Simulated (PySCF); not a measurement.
# monosilicic acid (SiH4O4): NMR shifts at several levels of theory

How much do the NMR shifts of monosilicic acid (SiH4O4) (`O[Si](O)(O)O`) depend on the level of theory, and what does each level cost?

The runs use PySCF 2.14.0, with density-fitted response routines of our own; the level of theory stands in each step. All values are computed, except where a source is named. Atoms count from 0, in the outputs and in this text.

## (1) The molecule as given

9 atoms, charge 0, multiplicity 1; geometry from: GFN2-xTB. The atoms were then displaced at random by about 0.01 Å, so the start is not that level's minimum.

Bonds of the start (Å): O0–Si1 1.61, Si1–O2 1.61, Si1–O3 1.59, Si1–O4 1.62, O0–H5 0.99, O2–H6 0.96, O3–H7 0.96, O4–H8 0.97.

## (2) Optimising the geometry at PBE0-D3(BJ)/def2-SVP

Job settings and geometry (Å):

```
{"job": {"xc": "PBE0", "basis": "def2-SVP", "d3": "d3bj", "grid": 1, "shake": 0.01, "kind": "geom"}, "charge": 0, "multiplicity": 1}
O      0.537080     1.279160    -0.819300
Si    -0.004040    -0.003530    -0.004170
O      1.126100    -1.141830    -0.180360
O     -1.423610    -0.379920    -0.610110
O     -0.202920     0.215350     1.584250
H     -0.109890     2.007960    -1.003630
H      1.543150    -1.271280    -1.031840
H     -1.980660    -0.999910    -0.134470
H      0.572590     0.276840     2.165890
```

Run with:

```
$ OMP_NUM_THREADS=1 python probes_run.py task.json out
```

This one command runs all jobs of the session in turn.

Standard output:

```text
step   0  E = -592.22082323  max force = 0.045303
step   1  E = -592.22650403  max force = 0.006056
step   2  E = -592.22682473  max force = 0.002662
step   3  E = -592.22701281  max force = 0.001849
step   4  E = -592.22706601  max force = 0.001369
step   5  E = -592.22712383  max force = 0.001129
step   6  E = -592.22715670  max force = 0.001744
step   7  E = -592.22717093  max force = 0.001458
step   8  E = -592.22717591  max force = 0.000534
step   9  E = -592.22717513  max force = 0.000618
step  10  E = -592.22717600  max force = 0.000946
step  11  E = -592.22717817  max force = 0.000619
step  12  E = -592.22717995  max force = 0.000269
optimisation converged
```

It took 37 s on 1 thread of Arm Neoverse V1, shared host; peak memory 0.4 GiB.

The steps of the relaxation:

```csv
step,energy from step 0 (eV),largest force component (eV/Å)
0,0.0000,2.3296
1,-0.1546,0.3114
2,-0.1633,0.1369
3,-0.1684,0.0951
4,-0.1699,0.0704
5,-0.1714,0.0581
6,-0.1723,0.0897
7,-0.1727,0.0750
8,-0.1729,0.0275
9,-0.1728,0.0318
10,-0.1729,0.0486
11,-0.1729,0.0318
12,-0.1730,0.0138
```

Close pairs (by a distance rule), those that changed most:

```csv
bond,before (Å),after (Å),change (Å)
Si1–O3,1.589,1.647,+0.058
O0–Si1,1.613,1.648,+0.035
Si1–O2,1.614,1.647,+0.034
Si1–O4,1.616,1.648,+0.032
O0–H5,0.992,0.962,-0.030
O4–H8,0.971,0.961,-0.010
O2–H6,0.957,0.962,+0.005
O3–H7,0.960,0.962,+0.002
```

The end geometry stands in the next job.

```csv
at the end point,value
point group (found at 0.08 Å tolerance),S4
"rotational constants (GHz, main isotopes)","4.094, 4.070, 3.611"
dipole moment (D),0.12
```

## (3) NMR shieldings: PBE0/pcSseg-2

Job settings and geometry (Å):

```
{"job": {"kind": "nmr", "xc": "PBE0", "basis": "pcSseg-2", "pop": false}, "charge": 0, "multiplicity": 1}
O      0.427931     1.328736    -0.875594
Si     0.005687    -0.007917    -0.008710
O      1.216575    -1.101315    -0.237570
O     -1.487565    -0.453770    -0.542260
O     -0.138480     0.196065     1.620098
H     -0.301041     1.916088    -1.095420
H      1.654369    -1.052584    -1.092232
H     -2.003080    -0.972513     0.082004
H      0.682783     0.130182     2.115707
```

Level: GIAO PBE0/pcSseg-2 NMR shielding, non-relativistic, gas phase.

Standard output:

```text
coarse grid: 8448 points
cycle   1  E = -592.4644760743  dE =  7.345e-01  |g| = 1.287e+00  |ddm| = 2.246e+00
cycle   2  E = -592.1854767249  dE =  2.790e-01  |g| = 1.800e+00  |ddm| = 1.425e+00
cycle   3  E = -592.7438454445  dE = -5.584e-01  |g| = 5.373e-02  |ddm| = 8.908e-01
cycle   4  E = -592.7443262262  dE = -4.808e-04  |g| = 1.043e-02  |ddm| = 2.630e-02
cycle   5  E = -592.7443430461  dE = -1.682e-05  |g| = 3.123e-03  |ddm| = 8.665e-03
cycle   6  E = -592.7443448039  dE = -1.758e-06  |g| = 7.631e-04  |ddm| = 2.392e-03
final grid: 78248 points
cycle   7  E = -592.7331180777  dE = -6.972e-05  |g| = 5.900e-03  |ddm| = 1.495e-02
cycle   8  E = -592.7331138706  dE =  4.207e-06  |g| = 7.607e-03  |ddm| = 5.716e-03
cycle   9  E = -592.7331230824  dE = -9.212e-06  |g| = 4.267e-04  |ddm| = 3.386e-03
cycle  10  E = -592.7331231066  dE = -2.420e-08  |g| = 1.801e-04  |ddm| = 2.468e-04
cycle  11  E = -592.7331231115  dE = -4.953e-09  |g| = 5.618e-05  |ddm| = 1.093e-04
cycle  12  E = -592.7331231120  dE = -4.979e-10  |g| = 1.334e-05  |ddm| = 3.068e-05
converged SCF energy = -592.7331231120

GIAO shielding tensors (ppm)
atom      isotropic    diamagn.    paramagn.     s11        s22        s33       span
  0 O      279.852     386.804    -106.952    254.443    258.733    326.380     71.937
  1 Si     405.388     874.839    -469.451    396.060    397.435    422.668     26.608
  2 O      280.657     386.737    -106.080    255.038    259.462    327.470     72.431
  3 O      280.081     386.726    -106.645    254.371    259.144    326.727     72.356
  4 O      279.929     386.878    -106.950    254.513    258.554    326.718     72.205
  5 H       29.526      31.183      -1.657     21.652     24.278     42.648     20.996
  6 H       29.489      31.142      -1.653     21.571     24.284     42.612     21.041
  7 H       29.505      31.174      -1.668     21.605     24.315     42.596     20.991
  8 H       29.512      31.197      -1.685     21.631     24.239     42.666     21.035
```

Run time: 22 s. Hardware: 1 thread of Arm Neoverse V1, shared host; peak memory 0.93 GiB.

Shifts follow as δ = σ(reference) − σ, with reference shieldings (ppm) from runs at the same level and on the same kind of geometry: ¹H TMS 31.25, ²⁹Si TMS 341.3, ¹⁷O H2O 328.2. The references are single molecules in the gas phase, so shifts against H2O, NH3, PH3, H3PO4 or CFCl3 are not on the usual liquid scales and can be off by tens of ppm. Atoms listed in one row are averaged.

```csv
atoms,environment,σ (ppm),δ (ppm)
"H5, H6, H7, H8",hydrogen on an oxygen bonded to Si,29.51,1.74
"O0, O2, O3, O4","oxygen bonded to Si, H",280.1,48.0
Si1,silicon bonded to 4 O,405.4,-64.1
```

## (4) Shielding tensors: mPW1PW91/pcSseg-2

Settings changed since step 3:

```diff
@@ -1,2 +1,2 @@
-{"job": {"kind": "nmr", "xc": "PBE0", "basis": "pcSseg-2", "pop": false}, "charge": 0, "multiplicity": 1}
+{"job": {"kind": "nmr", "xc": "mPW1PW91", "basis": "pcSseg-2", "pop": false}, "charge": 0, "multiplicity": 1}
 O      0.427931     1.328736    -0.875594
```

Level: GIAO mPW1PW91/pcSseg-2 NMR shielding, non-relativistic, gas phase.

Standard output:

```text
coarse grid: 8448 points
cycle   1  E = -592.8212158948  dE =  7.421e-01  |g| = 1.318e+00  |ddm| = 2.247e+00
cycle   2  E = -592.5323708702  dE =  2.888e-01  |g| = 1.837e+00  |ddm| = 1.452e+00
cycle   3  E = -593.1124559143  dE = -5.801e-01  |g| = 5.462e-02  |ddm| = 9.121e-01
cycle   4  E = -593.1129570621  dE = -5.011e-04  |g| = 1.112e-02  |ddm| = 2.884e-02
cycle   5  E = -593.1129769114  dE = -1.985e-05  |g| = 3.320e-03  |ddm| = 9.321e-03
cycle   6  E = -593.1129788805  dE = -1.969e-06  |g| = 7.890e-04  |ddm| = 2.539e-03
final grid: 78248 points
cycle   7  E = -593.1020518447  dE = -6.394e-05  |g| = 2.989e-03  |ddm| = 1.575e-02
cycle   8  E = -593.1020513764  dE =  4.682e-07  |g| = 3.197e-03  |ddm| = 2.773e-03
cycle   9  E = -593.1020529756  dE = -1.599e-06  |g| = 5.709e-04  |ddm| = 1.655e-03
cycle  10  E = -593.1020530234  dE = -4.777e-08  |g| = 1.787e-04  |ddm| = 2.852e-04
cycle  11  E = -593.1020530285  dE = -5.140e-09  |g| = 4.884e-05  |ddm| = 1.096e-04
cycle  12  E = -593.1020530289  dE = -3.670e-10  |g| = 1.448e-05  |ddm| = 2.819e-05
converged SCF energy = -593.1020530289

GIAO shielding tensors (ppm)
atom      isotropic    diamagn.    paramagn.     s11        s22        s33       span
  0 O      279.635     386.772    -107.136    254.268    258.520    326.118     71.850
  1 Si     405.389     874.867    -469.478    396.057    397.431    422.681     26.624
  2 O      280.431     386.705    -106.275    254.854    259.246    327.192     72.338
  3 O      279.860     386.695    -106.836    254.190    258.938    326.451     72.261
  4 O      279.713     386.848    -107.135    254.336    258.340    326.463     72.127
  5 H       29.576      31.181      -1.605     21.710     24.347     42.670     20.960
  6 H       29.538      31.140      -1.602     21.629     24.352     42.634     21.006
  7 H       29.555      31.171      -1.617     21.663     24.384     42.618     20.955
  8 H       29.561      31.195      -1.634     21.688     24.308     42.687     20.999
```

Run time: 22 s. Hardware: 1 thread of Arm Neoverse V1, shared host; peak memory 0.93 GiB.

This run: δ O0 47.2, Si1 -65.4, H5 1.74 ppm (means over like atoms).

## (5) Nuclear shieldings: WP04/pcSseg-2

Settings changed since step 4:

```diff
@@ -1,2 +1,2 @@
-{"job": {"kind": "nmr", "xc": "mPW1PW91", "basis": "pcSseg-2", "pop": false}, "charge": 0, "multiplicity": 1}
+{"job": {"kind": "nmr", "xc": "WP04", "basis": "pcSseg-2", "pop": false}, "charge": 0, "multiplicity": 1}
 O      0.427931     1.328736    -0.875594
```

Level: GIAO WP04/pcSseg-2 NMR shielding, non-relativistic, gas phase.

Standard output:

```text
coarse grid: 8448 points
cycle   1  E = -601.5727658174  dE =  9.518e-01  |g| = 1.937e+00  |ddm| = 2.278e+00
cycle   2  E = -600.5686998647  dE =  1.004e+00  |g| = 2.980e+00  |ddm| = 2.251e+00
cycle   3  E = -602.1749395743  dE = -1.606e+00  |g| = 1.375e-01  |ddm| = 1.609e+00
cycle   4  E = -602.1781897870  dE = -3.250e-03  |g| = 2.734e-02  |ddm| = 7.708e-02
cycle   5  E = -602.1782890107  dE = -9.922e-05  |g| = 6.148e-03  |ddm| = 2.089e-02
cycle   6  E = -602.1782958775  dE = -6.867e-06  |g| = 2.386e-03  |ddm| = 5.055e-03
final grid: 78248 points
cycle   7  E = -602.1626017482  dE = -1.145e-04  |g| = 5.359e-03  |ddm| = 2.261e-02
cycle   8  E = -602.1625985856  dE =  3.163e-06  |g| = 6.683e-03  |ddm| = 6.219e-03
cycle   9  E = -602.1626058357  dE = -7.250e-06  |g| = 1.479e-03  |ddm| = 3.618e-03
cycle  10  E = -602.1626061796  dE = -3.439e-07  |g| = 3.369e-04  |ddm| = 8.531e-04
cycle  11  E = -602.1626061997  dE = -2.010e-08  |g| = 5.098e-05  |ddm| = 2.316e-04
cycle  12  E = -602.1626061999  dE = -2.183e-10  |g| = 3.416e-05  |ddm| = 3.418e-05
cycle  13  E = -602.1626062001  dE = -1.846e-10  |g| = 3.247e-06  |ddm| = 1.448e-05
converged SCF energy = -602.1626062001

GIAO shielding tensors (ppm)
atom      isotropic    diamagn.    paramagn.     s11        s22        s33       span
  0 O      278.726     388.601    -109.875    252.610    256.999    326.569     73.959
  1 Si     412.870     876.460    -463.590    403.425    404.813    430.372     26.946
  2 O      279.449     388.578    -109.129    253.002    257.893    327.453     74.451
  3 O      278.930     388.563    -109.634    252.445    257.594    326.750     74.305
  4 O      278.798     388.694    -109.896    252.554    256.915    326.926     74.372
  5 H       29.825      31.229      -1.404     22.031     24.779     42.665     20.634
  6 H       29.788      31.178      -1.390     21.952     24.785     42.628     20.676
  7 H       29.805      31.212      -1.407     21.984     24.816     42.614     20.630
  8 H       29.811      31.239      -1.428     22.010     24.742     42.681     20.671
```

Wall time 24 s (1 thread of Arm Neoverse V1, shared host); peak memory 0.93 GiB.

Key values: δ O0 35.1, Si1 -84.9, H5 1.80 ppm (means over like atoms).

## (6) Nuclear shieldings: B97-2/pcSseg-2

Settings changed since step 5:

```diff
@@ -1,2 +1,2 @@
-{"job": {"kind": "nmr", "xc": "WP04", "basis": "pcSseg-2", "pop": false}, "charge": 0, "multiplicity": 1}
+{"job": {"kind": "nmr", "xc": "B97-2", "basis": "pcSseg-2", "pop": false}, "charge": 0, "multiplicity": 1}
 O      0.427931     1.328736    -0.875594
```

Method: GIAO B97-2/pcSseg-2 NMR shielding, non-relativistic, gas phase.

Standard output:

```text
coarse grid: 8448 points
cycle   1  E = -592.7694870657  dE =  7.502e-01  |g| = 1.346e+00  |ddm| = 2.252e+00
cycle   2  E = -592.4315950981  dE =  3.379e-01  |g| = 1.916e+00  |ddm| = 1.524e+00
cycle   3  E = -593.0766977135  dE = -6.451e-01  |g| = 5.471e-02  |ddm| = 9.758e-01
cycle   4  E = -593.0772136185  dE = -5.159e-04  |g| = 1.197e-02  |ddm| = 2.997e-02
cycle   5  E = -593.0772359122  dE = -2.229e-05  |g| = 3.429e-03  |ddm| = 9.480e-03
cycle   6  E = -593.0772379837  dE = -2.072e-06  |g| = 1.089e-03  |ddm| = 2.841e-03
final grid: 78248 points
cycle   7  E = -593.0741005563  dE = -8.366e-05  |g| = 4.159e-03  |ddm| = 1.590e-02
cycle   8  E = -593.0741004693  dE =  8.701e-08  |g| = 3.150e-03  |ddm| = 2.883e-03
cycle   9  E = -593.0741015681  dE = -1.099e-06  |g| = 1.257e-03  |ddm| = 1.887e-03
cycle  10  E = -593.0741018263  dE = -2.582e-07  |g| = 1.759e-04  |ddm| = 5.822e-04
cycle  11  E = -593.0741018302  dE = -3.962e-09  |g| = 8.040e-05  |ddm| = 1.259e-04
cycle  12  E = -593.0741018313  dE = -1.056e-09  |g| = 1.688e-05  |ddm| = 4.068e-05
cycle  13  E = -593.0741018313  dE = -5.161e-11  |g| = 2.074e-06  |ddm| = 9.745e-06
converged SCF energy = -593.0741018313

GIAO shielding tensors (ppm)
atom      isotropic    diamagn.    paramagn.     s11        s22        s33       span
  0 O      281.801     386.985    -105.184    257.188    260.833    327.382     70.194
  1 Si     414.485     875.051    -460.566    405.437    406.786    431.232     25.795
  2 O      282.590     386.930    -104.339    257.709    261.631    328.431     70.722
  3 O      282.029     386.918    -104.889    257.053    261.332    327.701     70.649
  4 O      281.875     387.063    -105.188    257.236    260.667    327.722     70.487
  5 H       29.697      31.297      -1.600     21.825     24.487     42.779     20.954
  6 H       29.660      31.253      -1.593     21.744     24.492     42.743     20.999
  7 H       29.676      31.285      -1.609     21.778     24.524     42.727     20.949
  8 H       29.682      31.310      -1.627     21.804     24.448     42.796     20.993
```

Wall time 24 s (1 thread of Arm Neoverse V1, shared host); peak memory 0.93 GiB.

This run: δ O0 44.2, Si1 -66.9, H5 1.68 ppm (means over like atoms).

## (7) Shielding tensors: BHandHLYP/pcSseg-2

Settings changed since step 6:

```diff
@@ -1,2 +1,2 @@
-{"job": {"kind": "nmr", "xc": "B97-2", "basis": "pcSseg-2", "pop": false}, "charge": 0, "multiplicity": 1}
+{"job": {"kind": "nmr", "xc": "BHandHLYP", "basis": "pcSseg-2", "pop": false}, "charge": 0, "multiplicity": 1}
 O      0.427931     1.328736    -0.875594
```

Level: GIAO BHandHLYP/pcSseg-2 NMR shielding, non-relativistic, gas phase.

Standard output:

```text
coarse grid: 8448 points
cycle   1  E = -592.8110974170  dE =  6.563e-01  |g| = 1.164e+00  |ddm| = 2.211e+00
cycle   2  E = -592.7802945175  dE =  3.080e-02  |g| = 1.256e+00  |ddm| = 1.050e+00
cycle   3  E = -593.0395173365  dE = -2.592e-01  |g| = 4.375e-02  |ddm| = 5.608e-01
cycle   4  E = -593.0398491959  dE = -3.319e-04  |g| = 6.548e-03  |ddm| = 2.322e-02
cycle   5  E = -593.0398580914  dE = -8.895e-06  |g| = 8.041e-04  |ddm| = 6.567e-03
final grid: 78248 points
cycle   6  E = -593.0319884429  dE = -2.980e-05  |g| = 2.063e-03  |ddm| = 1.119e-02
cycle   7  E = -593.0319888384  dE = -3.955e-07  |g| = 1.498e-03  |ddm| = 1.551e-03
cycle   8  E = -593.0319891704  dE = -3.320e-07  |g| = 4.137e-04  |ddm| = 7.195e-04
cycle   9  E = -593.0319892013  dE = -3.092e-08  |g| = 9.637e-05  |ddm| = 2.363e-04
cycle  10  E = -593.0319892028  dE = -1.496e-09  |g| = 3.047e-05  |ddm| = 6.143e-05
cycle  11  E = -593.0319892030  dE = -1.651e-10  |g| = 1.280e-05  |ddm| = 1.906e-05
converged SCF energy = -593.0319892030

GIAO shielding tensors (ppm)
atom      isotropic    diamagn.    paramagn.     s11        s22        s33       span
  0 O      284.840     386.995    -102.155    259.893    263.817    330.811     70.919
  1 Si     418.607     873.137    -454.529    410.198    411.464    434.160     23.963
  2 O      285.588     386.949    -101.361    260.368    264.589    331.808     71.441
  3 O      285.032     386.934    -101.901    259.716    264.287    331.093     71.377
  4 O      284.932     387.071    -102.140    259.949    263.680    331.165     71.216
  5 H       29.525      31.160      -1.635     21.495     24.156     42.925     21.431
  6 H       29.487      31.119      -1.632     21.414     24.158     42.888     21.474
  7 H       29.505      31.151      -1.646     21.449     24.192     42.874     21.425
  8 H       29.511      31.174      -1.663     21.473     24.117     42.943     21.470
```

It took 22 s on 1 thread of Arm Neoverse V1, shared host; peak memory 0.93 GiB.

In short: δ O0 41.5, Si1 -72.9, H5 1.94 ppm (means over like atoms).

## (8) Shielding tensors: CAM-B3LYP/pcSseg-2

Settings changed since step 7:

```diff
@@ -1,2 +1,2 @@
-{"job": {"kind": "nmr", "xc": "BHandHLYP", "basis": "pcSseg-2", "pop": false}, "charge": 0, "multiplicity": 1}
+{"job": {"kind": "nmr", "xc": "CAM-B3LYP", "basis": "pcSseg-2", "pop": false}, "charge": 0, "multiplicity": 1}
 O      0.427931     1.328736    -0.875594
```

Level: GIAO CAM-B3LYP/pcSseg-2 NMR shielding, non-relativistic, gas phase.

Standard output:

```text
coarse grid: 8448 points
cycle   1  E = -592.8323714185  dE =  7.020e-01  |g| = 1.293e+00  |ddm| = 2.209e+00
cycle   2  E = -592.7189751378  dE =  1.134e-01  |g| = 1.562e+00  |ddm| = 1.226e+00
cycle   3  E = -593.1124463221  dE = -3.935e-01  |g| = 4.692e-02  |ddm| = 6.791e-01
cycle   4  E = -593.1128114793  dE = -3.652e-04  |g| = 7.055e-03  |ddm| = 2.599e-02
cycle   5  E = -593.1128233546  dE = -1.188e-05  |g| = 1.177e-03  |ddm| = 8.528e-03
cycle   6  E = -593.1128236410  dE = -2.864e-07  |g| = 8.683e-04  |ddm| = 1.716e-03
final grid: 78248 points
cycle   7  E = -593.1017538094  dE = -5.367e-05  |g| = 3.252e-03  |ddm| = 1.375e-02
cycle   8  E = -593.1017540276  dE = -2.182e-07  |g| = 3.044e-03  |ddm| = 2.599e-03
cycle   9  E = -593.1017554197  dE = -1.392e-06  |g| = 5.245e-04  |ddm| = 1.297e-03
cycle  10  E = -593.1017554609  dE = -4.118e-08  |g| = 1.719e-04  |ddm| = 3.243e-04
cycle  11  E = -593.1017554654  dE = -4.435e-09  |g| = 4.984e-05  |ddm| = 1.008e-04
cycle  12  E = -593.1017554657  dE = -3.861e-10  |g| = 1.680e-05  |ddm| = 2.708e-05
converged SCF energy = -593.1017554657

GIAO shielding tensors (ppm)
atom      isotropic    diamagn.    paramagn.     s11        s22        s33       span
  0 O      280.530     386.572    -106.041    254.619    258.856    328.116     73.497
  1 Si     397.515     874.117    -476.602    388.156    389.537    414.852     26.696
  2 O      281.326     386.514    -105.188    255.127    259.633    329.216     74.089
  3 O      280.740     386.501    -105.761    254.438    259.316    328.465     74.027
  4 O      280.613     386.642    -106.029    254.684    258.690    328.463     73.779
  5 H       29.494      31.327      -1.832     21.657     24.262     42.564     20.907
  6 H       29.457      31.286      -1.829     21.577     24.265     42.528     20.951
  7 H       29.474      31.318      -1.844     21.612     24.298     42.512     20.900
  8 H       29.480      31.340      -1.860     21.636     24.223     42.582     20.946
```

Wall time 31 s (1 thread of Arm Neoverse V1, shared host); peak memory 1.1 GiB.

This run: δ O0 49.0, Si1 -68.6, H5 1.86 ppm (means over like atoms).

## (9) Shielding tensors: wB97X-D/pcSseg-2

Settings changed since step 8:

```diff
@@ -1,2 +1,2 @@
-{"job": {"kind": "nmr", "xc": "CAM-B3LYP", "basis": "pcSseg-2", "pop": false}, "charge": 0, "multiplicity": 1}
+{"job": {"kind": "nmr", "xc": "wB97X-D", "basis": "pcSseg-2", "pop": false}, "charge": 0, "multiplicity": 1}
 O      0.427931     1.328736    -0.875594
```

Level: GIAO wB97X-D/pcSseg-2 NMR shielding, non-relativistic, gas phase.

Standard output:

```text
coarse grid: 8448 points
cycle   1  E = -592.8181148482  dE =  6.671e-01  |g| = 1.267e+00  |ddm| = 2.201e+00
cycle   2  E = -592.7989596062  dE =  1.916e-02  |g| = 1.359e+00  |ddm| = 1.096e+00
cycle   3  E = -593.0883783507  dE = -2.894e-01  |g| = 4.629e-02  |ddm| = 5.663e-01
cycle   4  E = -593.0888049009  dE = -4.266e-04  |g| = 9.261e-03  |ddm| = 3.354e-02
cycle   5  E = -593.0888329559  dE = -2.805e-05  |g| = 1.587e-03  |ddm| = 1.337e-02
cycle   6  E = -593.0888338003  dE = -8.444e-07  |g| = 7.551e-04  |ddm| = 2.881e-03
final grid: 78248 points
cycle   7  E = -593.0732721871  dE = -6.725e-05  |g| = 6.616e-03  |ddm| = 2.232e-02
cycle   8  E = -593.0732718364  dE =  3.507e-07  |g| = 6.632e-03  |ddm| = 4.914e-03
cycle   9  E = -593.0732783417  dE = -6.505e-06  |g| = 3.515e-04  |ddm| = 2.607e-03
cycle  10  E = -593.0732783684  dE = -2.670e-08  |g| = 1.004e-04  |ddm| = 3.127e-04
cycle  11  E = -593.0732783703  dE = -1.854e-09  |g| = 5.099e-05  |ddm| = 9.187e-05
cycle  12  E = -593.0732783708  dE = -5.082e-10  |g| = 1.317e-05  |ddm| = 3.264e-05
converged SCF energy = -593.0732783708

GIAO shielding tensors (ppm)
atom      isotropic    diamagn.    paramagn.     s11        s22        s33       span
  0 O      281.504     386.454    -104.950    256.231    260.488    327.792     71.561
  1 Si     405.224     874.549    -469.324    396.108    397.486    422.079     25.972
  2 O      282.285     386.381    -104.096    256.770    261.246    328.838     72.069
  3 O      281.723     386.367    -104.644    256.113    260.948    328.109     71.996
  4 O      281.585     386.526    -104.940    256.307    260.322    328.128     71.822
  5 H       29.608      31.131      -1.523     21.729     24.364     42.732     21.003
  6 H       29.571      31.091      -1.520     21.649     24.368     42.696     21.047
  7 H       29.588      31.122      -1.535     21.683     24.400     42.680     20.997
  8 H       29.594      31.147      -1.553     21.708     24.326     42.749     21.041
```

Wall time 30 s (1 thread of Arm Neoverse V1, shared host); peak memory 0.97 GiB.

Key values: δ O0 45.1, Si1 -64.5, H5 1.77 ppm (means over like atoms).

(Continued in part 2 of 2.)
